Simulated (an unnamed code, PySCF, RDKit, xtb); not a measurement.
# C2HAlF: from the formula to a structure

Given the formula C2HAlF (odd number of electrons) and nothing else, which arrangement of the atoms is the most stable in the gas at 298.15 K, and what are its properties?

The funnel: GFN2-xTB relaxations, single points with a density functional, relaxations at PBE0-D3(BJ)/pcseg-1, harmonic vibrations, and a last energy at a higher level. All values are calculated.

## 1. Candidates

All bonding patterns within simple valence rules are listed by program: one Lewis structure each, at most two rings and one unusual centre or charged pair. O–O, O–halogen and N–halogen bonds and N–N–N chains are not drawn. That gives 14 candidates.

| label | SMILES | spin |
| --- | --- | --- |
| c234 | C#[C][Al][F] | doublet |
| c336 | F/C=[C]/[Al] | doublet |
| c338 | [C]#[C][AlH][F] | doublet |
| c367 | F[C@@H]1[C][Al]1 | doublet |
| c404 | FC#[C][AlH] | doublet |
| c418 | [C]=[C](F)[AlH] | doublet |
| c434 | F/[C]=[CH]\[Al] | doublet |
| c450 | F[C]1=[CH][Al]1 | doublet |
| c688 | [C]=[CH][Al][F] | doublet |
| c765 | F/C=[C]\[Al] | doublet |
| c791 | [F][Al]1[C]=[CH]1 | doublet |
| c884 | F/[C]=[CH]/[Al] | doublet |
| c918 | [CH]=[C](F)[Al] | doublet |
| c937 | F[C]1=[C][AlH]1 | doublet |

Candidates are built by distance geometry, with a force field where one applies, in up to four conformers (letters a to d). 6 starts with atoms placed at random are added, to find patterns that the rules miss.

Q: Predict the outcome of this search (final energies at CCSD(T)/def2-SVP + MP2/def2-TZVPP - MP2/def2-SVP).

| quantity | value |
| --- | --- |
| lowest structure found | C#[C][Al][F], doublet, Cs |
| next finalist | [C]#[C][AlH][F], doublet, 44.3 kcal/mol higher in G |
| share at equilibrium, among the finalists | 100.0 % |
| harmonic wavenumbers, lowest and highest (PBE0-D3(BJ)/pcseg-1) | 124 and 3473 cm⁻¹ |
| rotational constants, same geometry | 0.9939, 0.09904, 0.09006 cm⁻¹ |
| dipole moment (PBE0/def2-TZVPD) | 2.14 D |
| HOMO energy (highest over α and β) (PBE0/def2-TZVPD) | -6.48 eV |
| LUMO energy (lowest over α and β) (PBE0/def2-TZVPD) | -2.86 eV |
| lowest excitation (TD-B3LYP/def2-SVPD) | 2.92 eV (f = 0.054) |
| strongest of the states computed, same level | 4.38 eV (f = 0.064) |
| vertical ionisation energy (to the singlet cation) | 8.73 eV |
| vertical electron affinity | 1.23 eV |
| vertical quartet less doublet | +4.36 eV |

`C#[C][Al][F]` comes out lowest. The margin of 44.3 kcal/mol over the next finalist is beyond the usual error of the last level; it says nothing of structures that weren't ranked. GFN2-xTB, HF/STO-3G, r2SCAN-D4/def2-SVP, PBE0-D3(BJ)/pcseg-1, HF/def2-SVP and MP2/def2-SVP already put its bonding pattern lowest among the structures in one piece. A large T1 diagnostic among the finalists warns that one reference determinant may not suffice. It concerns: the finalist [C]#[C][AlH][F] (doublet). The stability test raises a flag; for an open shell a flag towards a general spinor solution can be the free rotation of the spin. Lowest found is not proven lowest: the search is finite, and each finalist counts with one conformer.

One program was a development build of the unnamed code.
